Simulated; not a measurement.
# Sm2C3: from a guess to a relaxed structure, part 2 of 4

Aim: relax a trial structure of Sm2C3 and see where it ends.

DFT PBE, scalar-relativistic, plane waves, PAW; 4f electrons in the core of a trivalent norm-conserving potential. Earlier steps stand in the parts before.

### Step 4. Another rough relaxation

The end of the coarse run is made exact in the group found at a tolerance of 0.06 Å and reduced to its primitive cell.

File input.yaml:

```yaml
crystal:
  lattice:
    - [3.3983123394, 0.0, 0.0]
    - [0.0, 3.3983123394, 0.0]
    - [0.0, 0.0, 8.2515140982]
  atoms:
    - { symbol: Sm, position: [0.0, 0.0, 0.7644424549] }
    - { symbol: Sm, position: [0.0, 0.0, 0.2355575451] }
    - { symbol: C, position: [0.5, 0.5, 0.6611592689] }
    - { symbol: C, position: [0.5, 0.5, 0.3388407311] }
    - { symbol: C, position: [0.5, 0.5, 0.5] }
basis:
  ecutwfc: 690
kpoints:
  mp_grid: { grid: [6, 6, 2] }
hamiltonian:
  xc: pbe
  pseudopotentials:
    kind: paw
    paw: { Sm: "pseudopotentials/pbe/nc/lanthanide_3plus/Sm.nc.paw" }
scf:
  occupations: { method: gaussian, width: 0.1 }
  lower_state_search: "off"
output:
  forces: true
  stress: true
  eigenvalues: true
relax:
  adjacent_minimum: "off"
  f_tol: 0.04
  max_steps: 70
  cell: { stress_tol: 0.4 }
```

On the command line:

```console
> dft run input.yaml --threads 1 --pin off --max-ram 2560MiB --backend cpu --events-out ev --progress --plain --runs-dir out
```

Output:

```text
Warning: RAYON_NUM_THREADS=1 ignored (pool sized by the plan → 1); use --threads N
Sm: read from a norm-conserving record beside PAW files; such a site has no one-centre terms, and under a hybrid no exact exchange with its core (scaled_semilocal), whatever hamiltonian.pseudopotentials.frozen_core_exchange says
Engine: dft, x86_64-unknown-linux-gnu
Pseudopotentials: kind: paw
Pseudopotential: Sm, nc, valence charge 11, recommended cutoff 680.284656 eV (normal), <dir>
Pseudopotential: C, paw, valence charge 4, recommended cutoff 420 eV (normal), C.paw
Functional definition: PBE
  parameter kappa = 0.804
  parameter beta = 0.06672455060314922
  exchange = pbe_x(kappa = kappa, mu = beta*pi^2/3)
  correlation = pbe_c(beta = beta)
Crystal: 5 atoms, lattice volume = 95.293 Å³
Basis set: ecut = 690 eV, 3891 PW (Γ), exchange–correlation on 60×60×144 points (8 copies of the dense FFT grid, shifted against one another)
Bands: 22, of which v1, the nominal top of the filled ones, is band 17 counted from 1 (16 counted from 0)
Symmetry: 16 space group operations
Space group: P4/mmm (ITA 123), of the structure as read, at distance tolerance 4.6e-5 Å
k-points: 20 of 72
Non-local potential: Sm, projectors of the file, l = 0: 2, l = 1: 2, l = 2: 2, l = 3: 1
Non-local potential: C, projectors of the file, l = 0: 2, l = 1: 2, l = 2: 1
PAW form: soft (Blöchl's): semilocal exchange-correlation on the pseudo side does not see the compensation charge
PAW one-centre angular grid: C, 110 points (default); XC on 64 Gauss nodes
Initial density: superposition of atomic densities (chi_scale 0.1, normalization cell, long waves kept (reshape's long-wave potential 0.73 eV rms))
Initial wavefunctions: pseudopotential atomic-orbital guess
Functional: x = pbe(κ = 0.804, μ = 0.2195149727645171), c = pbe(β = 0.06672455060314922)
SCF iter   1: F=—  HF=-2936.307007 eV  |F-HF|=—  |Δ(HF+E_count)|=         —  Δρ=8.37e-2  dr2=1.44e1  ethr=3.10e-3  ⟨swp⟩=6.0  Hψ=2185  notcnv=0
preconditioner: auto → Kerker (q_TF=auto, 2.298 Å⁻¹)  [metal: Δε(μ)=0.061 eV  Ē_g=7.567 eV  σ=0.100 eV  W_gap=0.33  n_scr=18 (ndim 8)  ℏωp=16.1 eV  f_vac=0.000  D(μ)=1.13/eV (n_scr^D=2)]
SCF iter   2: F=—  HF=-2933.964000 eV  |F-HF|=—  |Δ(HF+E_count)|=    2.34e0  Δρ=3.61e-2  dr2=4.61e0  ethr=3.10e-3  ⟨swp⟩=3.1  Hψ=1070  notcnv=0  defer=11
SCF iter   3: F=—  HF=-2933.177622 eV  |F-HF|=—  |Δ(HF+E_count)|=   7.86e-1  Δρ=1.60e-2  dr2=1.46e0  ethr=3.10e-3  ⟨swp⟩=3.2  Hψ=830  notcnv=0  defer=11
SCF iter   4: F=—  HF=-2932.846584 eV  |F-HF|=—  |Δ(HF+E_count)|=   3.31e-1  Δρ=6.81e-3  dr2=1.70e-1  ethr=3.10e-3  ⟨swp⟩=3.5  Hψ=924  notcnv=0  defer=10
SCF iter   5: F=—  HF=-2932.835593 eV  |F-HF|=—  |Δ(HF+E_count)|=   1.10e-2  Δρ=2.27e-3  dr2=1.07e-2  ethr=4.99e-4  ⟨swp⟩=2.8  Hψ=803  notcnv=0  defer=9
SCF iter   6: F=—  HF=-2932.835713 eV  |F-HF|=—  |Δ(HF+E_count)|=   1.20e-4  Δρ=6.36e-4  dr2=1.15e-3  ethr=3.15e-5  ⟨swp⟩=2.1  Hψ=765  notcnv=0  defer=9
SCF iter   7: F=—  HF=-2932.835786 eV  |F-HF|=—  |Δ(HF+E_count)|=   7.26e-5  Δρ=1.83e-4  dr2=6.21e-5  ethr=3.38e-6  ⟨swp⟩=2.0  Hψ=684  notcnv=0  defer=9
SCF iter   8: F=—  HF=-2932.835820 eV  |F-HF|=—  |Δ(HF+E_count)|=   3.48e-5  Δρ=4.24e-5  dr2=2.54e-6  ethr=1.83e-7  ⟨swp⟩=2.2  Hψ=717  notcnv=0  defer=9
SCF iter   9: F=—  HF=-2932.835822 eV  |F-HF|=—  |Δ(HF+E_count)|=   1.82e-6  Δρ=1.20e-5  dr2=2.08e-7  ethr=7.47e-9  ⟨swp⟩=2.2  Hψ=734  notcnv=0  defer=9
SCF iter  10: F=-2932.835822 eV  HF=-2932.835822 eV  |F-HF|=4.65e-9  |Δ(HF+E_count)|=   1.08e-7  Δρ=2.69e-6  dr2=9.61e-9  ethr=2.94e-10  ⟨swp⟩=9.7  Hψ=2620  notcnv=0
SCF 1 converged in 10 iterations: F = -2932.835822 eV  dr2 = 9.61e-9
relax step   1: F+E_penalty+E_count = -2932.83582240 eV  Δ(F+E_penalty+E_count) = +0.000e0 eV  max|allowed force component| = 1.981e-1 eV/Å  Δτ_max = 0.0000 Å  P = +0.580 GPa  Ω = 95.293 Å³  (10 SCF iters, dr2 threshold 1.00e-7 eV, accepted)
Crystal: 5 atoms, lattice volume = 92.736 Å³
Basis set: ecut = 690 eV, 3843 PW (Γ), exchange–correlation on 60×60×144 points (8 copies of the dense FFT grid, shifted against one another)
Initial density: handed on by an earlier stage of this run
Initial wavefunctions: those handed on with the density
SCF iter   1: F=—  HF=-2932.861452 eV  |F-HF|=—  |Δ(HF+E_count)|=         —  Δρ=1.96e-2  dr2=1.70e0  ethr=3.10e-3  ⟨swp⟩=8.7  Hψ=2487  notcnv=0
preconditioner: auto → Kerker (q_TF=auto, 2.308 Å⁻¹)  [metal: Δε(μ)=0.053 eV  Ē_g=13.244 eV  σ=0.100 eV  W_gap=0.28  n_scr=16 (ndim 8)  ℏωp=21.1 eV  f_vac=0.009  D(μ)=4.55/eV (n_scr^D=38)]
SCF iter   2: F=—  HF=-2932.712375 eV  |F-HF|=—  |Δ(HF+E_count)|=   1.49e-1  Δρ=8.22e-3  dr2=3.42e-1  ethr=3.10e-3  ⟨swp⟩=1.9  Hψ=662  notcnv=0  defer=2
SCF iter   3: F=—  HF=-2932.669864 eV  |F-HF|=—  |Δ(HF+E_count)|=   4.25e-2  Δρ=3.74e-3  dr2=8.63e-2  ethr=1.01e-3  ⟨swp⟩=2.3  Hψ=721  notcnv=0  defer=9
SCF iter   4: F=—  HF=-2932.655310 eV  |F-HF|=—  |Δ(HF+E_count)|=   1.46e-2  Δρ=1.49e-3  dr2=1.54e-2  ethr=2.54e-4  ⟨swp⟩=2.1  Hψ=591  notcnv=0  defer=9
SCF iter   5: F=—  HF=-2932.652396 eV  |F-HF|=—  |Δ(HF+E_count)|=   2.91e-3  Δρ=9.14e-4  dr2=1.55e-3  ethr=4.53e-5  ⟨swp⟩=2.1  Hψ=696  notcnv=0  defer=8
SCF iter   6: F=—  HF=-2932.652555 eV  |F-HF|=—  |Δ(HF+E_count)|=   1.59e-4  Δρ=2.41e-4  dr2=9.32e-5  ethr=4.57e-6  ⟨swp⟩=2.1  Hψ=695  notcnv=0  defer=8
SCF iter   7: F=—  HF=-2932.652672 eV  |F-HF|=—  |Δ(HF+E_count)|=   1.17e-4  Δρ=7.53e-5  dr2=5.90e-6  ethr=2.74e-7  ⟨swp⟩=2.7  Hψ=751  notcnv=0  defer=7
SCF iter   8: F=-2932.652682 eV  HF=-2932.652681 eV  |F-HF|=6.71e-7  |Δ(HF+E_count)|=   8.91e-6  Δρ=1.86e-5  dr2=4.82e-7  ethr=1.47e-9  ⟨swp⟩=8.0  Hψ=2759  notcnv=0
SCF 2 converged in 8 iterations: F = -2932.652682 eV  dr2 = 4.82e-7
relax step   2: F+E_penalty+E_count = -2932.65268173 eV  Δ(F+E_penalty+E_count) = +1.831e-1 eV  max|allowed force component| = 1.348e0 eV/Å  Δτ_max = 0.1816 Å  P = -0.930 GPa  Ω = 92.736 Å³  energy of the carried Pulay correction = +1.134e-4 eV  (8 SCF iters, dr2 threshold 5.00e-7 eV, rejected (line search))
Crystal: 5 atoms, lattice volume = 95.143 Å³
iter 1 solved again at ethr=2.42e-3 eV; its pass at ethr=3.10e-3 eV (dr2=8.24e-1 eV) is discarded
SCF iter   1: F=—  HF=-2932.987086 eV  |F-HF|=—  |Δ(HF+E_count)|=         —  Δρ=1.35e-2  dr2=8.24e-1  ethr=2.42e-3  ⟨swp⟩=1.1  Hψ=3232  notcnv=0
preconditioner: auto → Resta (q_TF=auto, 2.298 Å⁻¹)  ε∞=5.3  [insulator: Δε(μ)=0.111 eV  Ē_g=7.822 eV  σ=0.100 eV  W_gap=0.56  n_scr=18 (ndim 8)  ℏωp=16.2 eV  f_vac=0.000  D(μ)=2.32/eV (n_scr^D=16)  ε∞_Penn≈5.3]
SCF iter   2: F=—  HF=-2932.851828 eV  |F-HF|=—  |Δ(HF+E_count)|=   1.35e-1  Δρ=5.48e-3  dr2=6.47e-2  ethr=2.42e-3  ⟨swp⟩=2.7  Hψ=663  notcnv=0
preconditioner: auto → Kerker (q_TF=auto, 2.298 Å⁻¹)  [metal: Δε(μ)=0.076 eV  Ē_g=7.600 eV  σ=0.100 eV  W_gap=0.40  n_scr=18 (ndim 8)  ℏωp=16.2 eV  f_vac=0.000  D(μ)=2.25/eV (n_scr^D=16)]
SCF iter   3: F=—  HF=-2932.842718 eV  |F-HF|=—  |Δ(HF+E_count)|=   9.11e-3  Δρ=2.15e-3  dr2=3.75e-3  ethr=1.90e-4  ⟨swp⟩=2.5  Hψ=825  notcnv=0  defer=1
SCF iter   4: F=—  HF=-2932.842263 eV  |F-HF|=—  |Δ(HF+E_count)|=   4.54e-4  Δρ=5.02e-4  dr2=4.58e-4  ethr=1.10e-5  ⟨swp⟩=2.0  Hψ=714  notcnv=0  defer=1
SCF iter   5: F=—  HF=-2932.842271 eV  |F-HF|=—  |Δ(HF+E_count)|=   7.46e-6  Δρ=2.28e-4  dr2=1.27e-4  ethr=1.35e-6  ⟨swp⟩=2.2  Hψ=698  notcnv=0  defer=1
SCF iter   6: F=—  HF=-2932.842261 eV  |F-HF|=—  |Δ(HF+E_count)|=   1.02e-5  Δρ=8.28e-5  dr2=3.07e-5  ethr=3.73e-7  ⟨swp⟩=2.5  Hψ=663  notcnv=0  defer=1
SCF iter   7: F=—  HF=-2932.842283 eV  |F-HF|=—  |Δ(HF+E_count)|=   2.22e-5  Δρ=1.65e-5  dr2=4.34e-7  ethr=9.03e-8  ⟨swp⟩=2.2  Hψ=658  notcnv=0  defer=1
SCF iter   8: F=—  HF=-2932.842281 eV  |F-HF|=—  |Δ(HF+E_count)|=   2.06e-6  Δρ=3.81e-6  dr2=1.29e-8  ethr=1.28e-9  ⟨swp⟩=2.8  Hψ=751  notcnv=0  defer=1
SCF iter   9: F=—  HF=-2932.842281 eV  |F-HF|=—  |Δ(HF+E_count)|=   5.48e-9  Δρ=1.36e-6  dr2=6.94e-9  ethr=9.41e-12  ⟨swp⟩=9.2  Hψ=2381  notcnv=0
SCF iter  10: F=-2932.842281 eV  HF=-2932.842281 eV  |F-HF|=7.14e-11  |Δ(HF+E_count)|=  7.03e-10  Δρ=2.13e-7  dr2=1.05e-10  ethr=9.41e-12  ⟨swp⟩=3.6  Hψ=1811  notcnv=0
SCF 3 converged in 10 iterations: F = -2932.842281 eV  dr2 = 1.05e-10
relax step   3: F+E_penalty+E_count = -2932.84228088 eV  Δ(F+E_penalty+E_count) = -6.458e-3 eV  max|allowed force component| = 9.040e-2 eV/Å  Δτ_max = 0.0227 Å  P = +0.199 GPa  Ω = 95.143 Å³  energy of the carried Pulay correction = +6.576e-6 eV  (10 SCF iters, accepted)
Crystal: 5 atoms, lattice volume = 95.152 Å³
Basis set: ecut = 690 eV, 3907 PW (Γ), exchange–correlation on 60×60×144 points (8 copies of the dense FFT grid, shifted against one another)
iter 1 solved again at ethr=6.54e-6 eV; its pass at ethr=3.10e-3 eV (dr2=2.22e-3 eV) is discarded
SCF iter   1: F=—  HF=-2932.842429 eV  |F-HF|=—  |Δ(HF+E_count)|=         —  Δρ=1.04e-3  dr2=2.53e-3  ethr=6.54e-6  ⟨swp⟩=2.6  Hψ=2659  notcnv=0
preconditioner: auto → none  [insulator: Δε(μ)=0.113 eV  Ē_g=7.592 eV  σ=0.100 eV  W_gap=0.56  n_scr=16 (ndim 8)  ℏωp=16.2 eV  f_vac=0.000  D(μ)=2.15/eV (n_scr^D=16)  ε∞_Penn≈5.5]
SCF iter   2: F=—  HF=-2932.843184 eV  |F-HF|=—  |Δ(HF+E_count)|=   7.55e-4  Δρ=1.12e-3  dr2=7.32e-3  ethr=6.54e-6  ⟨swp⟩=3.4  Hψ=900  notcnv=0  recentre
SCF iter   3: F=—  HF=-2932.841992 eV  |F-HF|=—  |Δ(HF+E_count)|=   1.19e-3  Δρ=4.03e-4  dr2=1.44e-4  ethr=6.54e-6  ⟨swp⟩=2.1  Hψ=720  notcnv=0
SCF iter   4: F=—  HF=-2932.841990 eV  |F-HF|=—  |Δ(HF+E_count)|=   2.03e-6  Δρ=6.89e-5  dr2=2.62e-6  ethr=4.25e-7  ⟨swp⟩=2.8  Hψ=733  notcnv=0
SCF iter   5: F=-2932.841991 eV  HF=-2932.841990 eV  |F-HF|=8.69e-8  |Δ(HF+E_count)|=   2.45e-7  Δρ=2.55e-5  dr2=3.27e-7  ethr=1.47e-9  ⟨swp⟩=7.9  Hψ=2376  notcnv=0
SCF 4 converged in 5 iterations: F = -2932.841991 eV  dr2 = 3.27e-7
relax step   4: F+E_penalty+E_count = -2932.84199053 eV  Δ(F+E_penalty+E_count) = +2.903e-4 eV  max|allowed force component| = 1.705e-1 eV/Å  Δτ_max = 0.0049 Å  P = +0.540 GPa  Ω = 95.152 Å³  energy of the carried Pulay correction = +6.166e-6 eV  (5 SCF iters, dr2 threshold 5.00e-7 eV, rejected (line search))
Crystal: 5 atoms, lattice volume = 95.215 Å³
iter 1 solved again at ethr=9.09e-6 eV; its pass at ethr=3.10e-3 eV (dr2=3.09e-3 eV) is discarded
SCF iter   1: F=—  HF=-2932.843674 eV  |F-HF|=—  |Δ(HF+E_count)|=         —  Δρ=9.85e-4  dr2=3.22e-3  ethr=9.09e-6  ⟨swp⟩=1.5  Hψ=2306  notcnv=0
preconditioner: auto → Resta (q_TF=auto, 2.298 Å⁻¹)  ε∞=5.6  [insulator: Δε(μ)=0.124 eV  Ē_g=7.537 eV  σ=0.100 eV  W_gap=0.58  n_scr=18 (ndim 8)  ℏωp=16.1 eV  f_vac=0.000  D(μ)=1.99/eV (n_scr^D=8)  ε∞_Penn≈5.6]
SCF iter   2: F=—  HF=-2932.843134 eV  |F-HF|=—  |Δ(HF+E_count)|=   5.40e-4  Δρ=3.19e-4  dr2=1.36e-4  ethr=9.09e-6  ⟨swp⟩=2.0  Hψ=585  notcnv=0
SCF iter   3: F=—  HF=-2932.843106 eV  |F-HF|=—  |Δ(HF+E_count)|=   2.82e-5  Δρ=1.34e-4  dr2=1.32e-5  ethr=3.99e-7  ⟨swp⟩=1.9  Hψ=695  notcnv=0
SCF iter   4: F=—  HF=-2932.843132 eV  |F-HF|=—  |Δ(HF+E_count)|=   2.63e-5  Δρ=2.10e-5  dr2=5.96e-7  ethr=3.90e-8  ⟨swp⟩=2.2  Hψ=741  notcnv=0
SCF iter   5: F=—  HF=-2932.843129 eV  |F-HF|=—  |Δ(HF+E_count)|=   2.76e-6  Δρ=6.23e-6  dr2=7.29e-8  ethr=1.75e-9  ⟨swp⟩=2.2  Hψ=722  notcnv=0
SCF iter   6: F=-2932.843129 eV  HF=-2932.843129 eV  |F-HF|=1.20e-9  |Δ(HF+E_count)|=   5.71e-8  Δρ=1.48e-6  dr2=2.95e-9  ethr=9.41e-12  ⟨swp⟩=5.8  Hψ=2534  notcnv=0
SCF 5 converged in 6 iterations: F = -2932.843129 eV  dr2 = 2.95e-9
relax step   5: F+E_penalty+E_count = -2932.84312925 eV  Δ(F+E_penalty+E_count) = -8.484e-4 eV  max|allowed force component| = 1.102e-2 eV/Å  Δτ_max = 0.0029 Å  P = +0.151 GPa  Ω = 95.215 Å³  energy of the carried Pulay correction = +3.404e-6 eV  (6 SCF iters, accepted)
Initial wavefunctions: pseudopotential atomic-orbital guess (no wavefunctions were taken with the density)
iter 1 solved again at ethr=1.02e-7 eV; its pass at ethr=3.10e-3 eV (dr2=3.45e-5 eV) is discarded
SCF iter   1: F=—  HF=-2932.843097 eV  |F-HF|=—  |Δ(HF+E_count)|=         —  Δρ=4.01e-6  dr2=3.62e-9  ethr=1.02e-7  ⟨swp⟩=5.0  Hψ=3851  notcnv=0
eigensolver tolerance schedule: the retry pair's looser diagonalisation over-reported the residual by 9541.28 of it (diagonalisation noise at 0.45 of the residual, at the tolerance the schedule requests for it); recorded, not acted on — ethr = c·dr2/N_el stays at c = 1.0e-1
preconditioner: auto → Resta (q_TF=auto, 2.298 Å⁻¹)  ε∞=5.6  [insulator: Δε(μ)=0.117 eV  Ē_g=7.557 eV  σ=0.100 eV  W_gap=0.57  n_scr=18 (ndim 8)  ℏωp=16.1 eV  f_vac=0.000  D(μ)=2.05/eV (n_scr^D=8)  ε∞_Penn≈5.6]
SCF iter   2: F=—  HF=-2932.843122 eV  |F-HF|=—  |Δ(HF+E_count)|=   2.45e-5  Δρ=2.09e-6  dr2=1.58e-9  ethr=9.41e-12  ⟨swp⟩=7.0  Hψ=3040  notcnv=0
SCF iter   3: F=-2932.843122 eV  HF=-2932.843122 eV  |F-HF|=4.00e-11  |Δ(HF+E_count)|=   2.76e-9  Δρ=6.20e-7  dr2=5.23e-10  ethr=4.65e-12  ⟨swp⟩=3.6  Hψ=1777  notcnv=0
SCF 6 converged in 3 iterations: F = -2932.843122 eV  dr2 = 5.23e-10
relax step   6: F+E_penalty+E_count = -2932.84312193 eV  Δ(F+E_penalty+E_count) = +7.328e-6 eV  max|allowed force component| = 1.102e-2 eV/Å  Δτ_max = 0.0000 Å  P = +0.151 GPa  Ω = 95.215 Å³  stress off target by 2.64e-1 GPa  SCF on the basis re-selected at this cell (its energy is not comparable with the rows above)  (3 SCF iters)
basis re-selected at this cell: Δ(F+E_penalty+E_count) = +7.328e-6 eV, ΔP = -0.000 GPa vs the last step (what re-selecting the basis moved, of the pressure what is left beyond the Pulay correction that the steps carried, after the strain that the cell walked since its last selection, with what the two solves' SCF thresholds leave and, on support functions, any second-order correction that the steps lacked; it is no measure of the basis error at this ecutwfc). This SCF's stress stands 2.64e-1 GPa from its target on what of the cell is left free (relax.cell.stress_tol is 4.00e-1 GPa) and its largest allowed force component is 1.10e-2 eV/Å (relax.f_tol is 4.00e-2 eV/Å): within both
SCF converged after 3 iterations
Free energy (F): -2932.843122 eV
Harris-Foulkes:  -2932.843122 eV  (|F-HF|=4.00e-11)
Internal energy: -2932.832872 eV  (E = F + TS)
E sigma→0 (E₀):  -2932.837997 eV
Entropy (-TS):   -0.010250 eV (-2.050 meV/atom)
Fermi energy:    9.351622 eV
--- Per-component energies (eV) ---
  E_band       = -196.494306
  E_kinetic    = 784.475046
  E_local      = -1566.913183  (includes V_loc(G=0)·N_el)
  E_nonlocal   = 148.493730
  E_hartree    = 503.967112
  E_xc         = -686.913378
  E_vxc        = -551.348609  (∫ρ·V_xc dr)
  E_paw        = -297.055165  (= ΣΔE_a)
  E_vpaw       = -19.135345  (= ΣTr[D̂ρ^β])
  E_aug_tail   = 0.000003  (compensation charges beyond the density's cutoff)
  E_ewald      = -1818.887037
  E_smearing   = -0.010250  (= −TS)
  E_closure    = 0.000000  (closes the sum)
  Σ components = -2932.843122   (vs F -2932.843122, Δ=0.00e0)
--- Forces (eV/Å), atoms counted from 1 ---
  atom   1  Sm    -0.00000000    -0.00000000     0.01101985
  atom   2  Sm     0.00000000     0.00000000    -0.01101985
  atom   3  C     -0.00000000    -0.00000000     0.00704258
  atom   4  C      0.00000000     0.00000000    -0.00704258
  atom   5  C      0.00000000    -0.00000000     0.00000000
  max |Σ_I F_I| component: 1.10e-29 eV/Å
--- Stress (GPa, compression-positive) ---
        0.263565       0.000000      -0.000000
        0.000000       0.263565      -0.000000
       -0.000000      -0.000000      -0.074651
  P = ⅓ Tr σ = 0.1508 GPa (1.508 kbar)
--- Band table (eV; the first three rows and the last of 20) ---
  k-point 0: bands = ["-31.8675", "-31.8579", "-11.5853", "-11.3579", "-10.8828", "-10.8828", "-10.8673", "-10.8673", "-6.1870", "-3.0471", "2.8821", "4.1778", "5.4876", "5.4876", "7.8325", "8.7615", "9.0241", "9.1419", "9.1419", "11.6273", "13.2322", "13.2322"]
  k-point 1: bands = ["-31.8662", "-31.8592", "-11.5098", "-11.4381", "-10.8786", "-10.8786", "-10.8715", "-10.8715", "-6.1750", "-3.0611", "2.9963", "4.0130", "5.4943", "5.4943", "8.1374", "8.8651", "8.9108", "9.1009", "9.1009", "11.1346", "13.2076", "13.8613"]
  k-point 2: bands = ["-31.8503", "-31.8408", "-11.5483", "-11.3334", "-11.1468", "-11.1183", "-10.8557", "-10.8410", "-6.0876", "-2.9225", "3.2559", "4.4964", "4.8732", "5.4466", "8.1265", "8.1383", "8.7852", "9.3161", "10.2446", "10.7738", "12.8443", "13.2372"]
  k-point 19: bands = ["-31.7307", "-31.7240", "-11.6158", "-11.6158", "-11.6071", "-11.6071", "-11.2661", "-11.1633", "-5.7825", "-2.8592", "3.2846", "3.8344", "3.8344", "4.3436", "7.2465", "7.2465", "11.2013", "11.2013", "11.3123", "11.7951", "12.3395", "12.3395"]
--- Relaxed structure (5 steps of the walk, 3 accepted, 1 SCFs on fresh bases) ---
  F+E_penalty+E_count = -2932.84312193 eV   max|allowed force component| = 1.102e-2 eV/Å   (the final SCF, on the basis selected at the relaxed cell)
  cell:  # Å, volume = 95.2150 Å³
    - [3.405465444350191, -1.343347312593693e-34, -4.836050325337295e-34]
    - [-9.851213625687083e-35, 3.405465444350191, -5.642058712893511e-34]
    - [-1.2177424128388966e-33, -1.3699602144437586e-33, 8.210177866726418]
  atoms:
    - { symbol: Sm, position: [-2.440154559161218e-35, -2.409714890131089e-35, 0.7675431034765162] }
    - { symbol: Sm, position: [-1.7317404435507941e-35, -2.409714890131085e-35, 0.23245689652348367] }
    - { symbol: C, position: [0.49999999999999994, 0.49999999999999994, 0.6617698414321632] }
    - { symbol: C, position: [0.49999999999999994, 0.49999999999999994, 0.33823015856783684] }
    - { symbol: C, position: [0.49999999999999994, 0.49999999999999994, 0.5] }
```

Wall time 79 s (1 thread of Intel Xeon at 2.50GHz (Skylake/Cascade Lake), shared host); peak memory 0.42 GiB.

The steps of the relaxation:

```csv
step,energy from step 1 (eV/cell),largest force component (eV/Å),pressure (GPa),volume (Å³)
1,0.0000,0.1981,0.58,95.29
2,0.1831,1.3484,-0.93,92.74
3,-0.0065,0.0904,0.20,95.14
4,-0.0062,0.1705,0.54,95.15
5,-0.0073,0.0110,0.15,95.22
6,-0.0073,0.0110,0.15,95.22
```

Step 1 is the start. Step 6 repeats the geometry before it on a plane-wave basis chosen anew for that cell, so its energy need not be comparable with the rows above. Steps 2, 4 were tried and not accepted.

|  | before | after | change |
| --- | --- | --- | --- |
| a (Å) | 3.398 | 3.405 | +0.2 % |
| b (Å) | 3.398 | 3.405 | +0.2 % |
| c (Å) | 8.252 | 8.210 | -0.5 % |
| volume (Å³/atom) | 19.06 | 19.04 | -0.1 % |
| shortest distance (Å) | 1.330 | 1.328 | -0.1 % |
| space group (0.01 Å) | P4/mmm | P4/mmm | same |

Forces and stress were held to the start's 16 operations: a distortion of lower symmetry was not tested.

(Continued in part 3 of 4.)
